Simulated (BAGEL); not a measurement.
**triplet GeN2H4 at 4 levels**

We compute a comparison of 4 runs (UHF/STO-3G, ROHF/6-31G*, UHF/6-31G*, ROHF/def2-SVPD) of triplet GeN2H4. 

Program for the calculation: BAGEL 1.2.2.

3 further runs of the same task are left out: 2 that didn't finish, 1 set aside as unsound or not needed.

### 1 The structure to begin with

The species is GeN2H4 (7 atoms), meant as a triplet with charge 0. SMILES of the parent species: `[NH2][Ge][NH2]`. The shape comes from GFN2-xTB, which is rough for such elements, and wasn't checked as a minimum. This is one conformer, not always the lowest. That shape belongs to the parent species and isn't relaxed for this state.

Bond lengths: Ge1–N2 1.818 Å, Ge1–N5 1.818 Å, N2–H3 1.007 Å, N2–H4 1.008 Å, N5–H6 1.007 Å, N5–H7 1.009 Å. Angles: N2–Ge1–N5 95.7°, Ge1–N2–H3 123.3°, Ge1–N2–H4 127.0°, Ge1–N5–H6 123.2°, Ge1–N5–H7 127.1°, H3–N2–H4 109.7°, H6–N5–H7 109.7°.

### 2 The energy at UHF/STO-3G (density fitting with qzvpp-jkfit) (run 1)

File input.json:

```json
{ "bagel" : [

{
  "title" : "molecule",
  "basis" : "sto-3g",
  "df_basis" : "qzvpp-jkfit",
  "angstrom" : "true",
  "geometry" : [
    { "atom" : "Ge", "xyz" : [    0.011100,    0.902150,   -0.880780 ] },
    { "atom" : "N", "xyz" : [    1.347820,    0.013360,   -0.027710 ] },
    { "atom" : "H", "xyz" : [    2.324540,    0.176600,   -0.209190 ] },
    { "atom" : "H", "xyz" : [    1.247570,   -0.703560,    0.674230 ] },
    { "atom" : "N", "xyz" : [   -1.346530,    0.044530,   -0.028580 ] },
    { "atom" : "H", "xyz" : [   -2.318960,    0.243090,   -0.200210 ] },
    { "atom" : "H", "xyz" : [   -1.265540,   -0.676170,    0.672240 ] }
  ]
},
{
  "title" : "uhf",
  "nopen" : 2
},
{
  "title" : "print",
  "file" : "orbitals.molden",
  "orbitals" : "true"
}

]}
```

The run is started by

```sh
$ BAGEL_NUM_THREADS=1 BAGEL input.json > input.out
```

The log of the run:

```text
* using 1 threads per process

  ===============================================================
  ===============================================================

  *** Geometry ***

[... 23 lines left out ...]
      * DIIS with orbital gradients will be used.

  === UHF iteration (sto-3g) ===
      0      -2161.39034897          0.02162504           0.06
      1      -2161.43707155          0.00520548           0.06
      2      -2161.44188347          0.00204451           0.06
[... 12 lines of this table left out ...]
     15      -2161.44318805          0.00000001           0.06
    * SCF iteration converged.

    * S^2 (UHF) is 2.0018

    * Permanent dipole moment:
           (   -0.005058,    -0.431379,     0.421669) a.u.

    * METHOD: UHF                                  1.00

    * METHOD: PRINT                                0.00

  ===============================================================
```

Run time: 1.4 s. Hardware: 1 thread of Arm Neoverse V2, shared host; peak memory 0.083 GiB.

### 3 The energy at ROHF/6-31G(d) (density fitting with qzvpp-jkfit, spherical functions) (run 2)

File input.json:

```json
{ "bagel": [

{
  "title": "molecule",
  "basis": "6-31gs.json",
  "df_basis": "qzvpp-jkfit",
  "angstrom": "true",
  "geometry": [
    { "atom": "Ge", "xyz": [       0.011100,       0.902150,      -0.880780 ] },
    { "atom": "N", "xyz": [       1.347820,       0.013360,      -0.027710 ] },
    { "atom": "H", "xyz": [       2.324540,       0.176600,      -0.209190 ] },
    { "atom": "H", "xyz": [       1.247570,      -0.703560,       0.674230 ] },
    { "atom": "N", "xyz": [      -1.346530,       0.044530,      -0.028580 ] },
    { "atom": "H", "xyz": [      -2.318960,       0.243090,      -0.200210 ] },
    { "atom": "H", "xyz": [      -1.265540,      -0.676170,       0.672240 ] }
  ]
},

{ "title": "rohf", "nopen": 2 },

{ "title": "print", "file": "orbitals.molden", "orbitals": "true" }

]}
```

The basis set 6-31G* is read from a file made from the Basis Set Exchange's data (not shown).

The run is started by

```sh
$ BAGEL_NUM_THREADS=1 BAGEL input.json > input.out
```

The log of the run:

```text
* using 1 threads per process

  ===============================================================
  ===============================================================

  *** Geometry ***

[... 23 lines left out ...]
      * DIIS with orbital gradients will be used.

  === ROHF iteration (6-31gs.json) ===
      0      -2185.91951791          0.05188757           0.14
      1      -2186.09776849          0.03232601           0.13
      2      -2186.15940043          0.02029917           0.14
[... 13 lines of this table left out ...]
     16      -2186.19737862          0.00000001           0.13
    * SCF iteration converged.

    * S^2 (ROHF) is 2.0000

    * Permanent dipole moment:
           (    0.000602,     0.024465,    -0.023493) a.u.

    * METHOD: ROHF                                 2.49

    * METHOD: PRINT                                0.01

  ===============================================================
```

It took 2.9 s on 1 thread of Arm Neoverse V2, shared host; peak memory 0.1 GiB.

Run 3 isn't shown in full; the table further down has it.

### 4 A single-point energy at ROHF/def2-SVPD (density fitting with qzvpp-jkfit) (run 4)

File input.json:

```json
{ "bagel": [

{
  "title": "molecule",
  "basis": "def2-svpd.json",
  "df_basis": "qzvpp-jkfit",
  "angstrom": true,
  "geometry": [
    { "atom": "Ge", "xyz": [    0.011100,    0.902150,   -0.880780 ] },
    { "atom": "N", "xyz": [    1.347820,    0.013360,   -0.027710 ] },
    { "atom": "H", "xyz": [    2.324540,    0.176600,   -0.209190 ] },
    { "atom": "H", "xyz": [    1.247570,   -0.703560,    0.674230 ] },
    { "atom": "N", "xyz": [   -1.346530,    0.044530,   -0.028580 ] },
    { "atom": "H", "xyz": [   -2.318960,    0.243090,   -0.200210 ] },
    { "atom": "H", "xyz": [   -1.265540,   -0.676170,    0.672240 ] }
  ]
},
{ "title": "rohf", "nopen": 2 },
{ "title": "print", "file": "orbitals.molden", "orbitals": true }

]}
```

The basis set def2-SVPD is read from a file made from the Basis Set Exchange's data (not shown).

The run is started by

```sh
$ BAGEL_NUM_THREADS=1 BAGEL input.json > input.out
```

The log of the run:

```text
* using 1 threads per process

  ===============================================================
  ===============================================================

  *** Geometry ***

[... 23 lines left out ...]
      * DIIS with orbital gradients will be used.

  === ROHF iteration (def2-svpd.json) ===
      0      -2185.89395754          0.04127918           0.25
      1      -2186.06434533          0.03029930           0.25
      2      -2186.13102295          0.01897822           0.24
[... 13 lines of this table left out ...]
     16      -2186.17913835          0.00000000           0.25
    * SCF iteration converged.

    * S^2 (ROHF) is 2.0000

    * Permanent dipole moment:
           (    0.001856,     0.134485,    -0.130953) a.u.

    * METHOD: ROHF                                 4.48

    * METHOD: PRINT                                0.02

  ===============================================================
```

Wall time 5.1 s (1 thread of Arm Neoverse V2, shared host); peak memory 0.15 GiB.

### 5 All runs side by side

| run | level | energy (Eh) | dipole moment (D) | ⟨S²⟩ | wall time |
| --- | --- | --- | --- | --- | --- |
| 1 | UHF/STO-3G (density fitting with qzvpp-jkfit) | -2161.443188 | 1.53 | 2.002 | 1.4 s |
| 2 | ROHF/6-31G* (density fitting with qzvpp-jkfit, spherical functions) | -2186.197379 | 0.09 | 2.000 | 2.9 s |
| 3 | UHF/6-31G* (density fitting with qzvpp-jkfit, spherical functions) | -2186.199844 | 0.12 | 2.006 | 3 s |
| 4 | ROHF/def2-SVPD (density fitting with qzvpp-jkfit) | -2186.179138 | 0.48 | 2.000 | 5.1 s |

### 6 Results

| quantity | value |
| --- | --- |
| run 4: total energy | -2186.17914 Eh |
| run 4: dipole moment | 0.48 D |
| run 4: ⟨S²⟩ | 2.000 |

**Reading.** The dipole moment (its size) runs from 0.09 D (ROHF/6-31G*) to 1.53 D (UHF/STO-3G). The two ends differ in method and basis. The two dipoles point in opposite directions. In run 1 the basis is minimal, so the values are rough. All runs together took 12 s, the longest 5.1 s.
